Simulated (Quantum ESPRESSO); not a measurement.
YPt under changes of volume

One of the cells (25.047 Å³/atom); the others are scaled copies at fixed shape and fractional positions:

```
Y Pt
1.0
     3.65056    0.00000    0.00000
    -1.82528    3.16147    0.00000
     0.00000    0.00000    8.68084
Y Pt
2 2
Direct
  0.33333 0.66667 0.72192
  0.66667 0.33333 0.27808
  0.00000 0.00000 0.81408
  0.00000 0.00000 0.18592
```

The cell was built by a generator and needn't be a form met in nature.

| Item | Value |
| --- | --- |
| Program | Quantum ESPRESSO 7.5 |
| Functional | PBE |
| Dispersion | D3(BJ) |
| Potentials or basis | SSSP 1.3 efficiency PBE |
| Cutoff | 748 eV |
| Density cutoff | 5987 eV |
| k mesh | 7 × 7 × 3 |
| Occupations | tetrahedra |
| Spin | no spin polarisation |

```tsv
volume (Å³/atom)	energy over the lowest point (meV/atom)	pressure (GPa)	largest force (eV/Å)
23.544	899.46	61.4	9.902
24.045	715.66	56.3	9.393
24.546	?	?	?
25.047	392.00	47.5	8.471
25.548	250.22	43.6	8.054
26.049	119.76	40.0	7.656
26.549	0.00	36.7	7.280
```

Question: What does the run at 24.546 Å³/atom give?

Answer: Energy over the lowest point 546.93 meV/atom; pressure 51.7 GPa; largest force 8.917 eV/Å.

Worked out: A Birch-Murnaghan fit of order 3 (a polynomial in V^(-2/3)) to the other rows has no minimum within the range. It gives 546.90 meV/atom at 24.546 Å³/atom, against the run's 546.93, and -dE/dV = 51.6 GPa, against 51.7.


Time and hardware: 7 timed runs behind this (PBE+D3(BJ) single point; inputs of 4 atoms) took 48 to 59 s of wall time each (median 55 s), on one thread of Intel Xeon 6975P-C (Granite Rapids). Launch command: `OMP_NUM_THREADS=1 pw.x -in pw.in > pw.out`. The hosts were shared, so the times are rough.
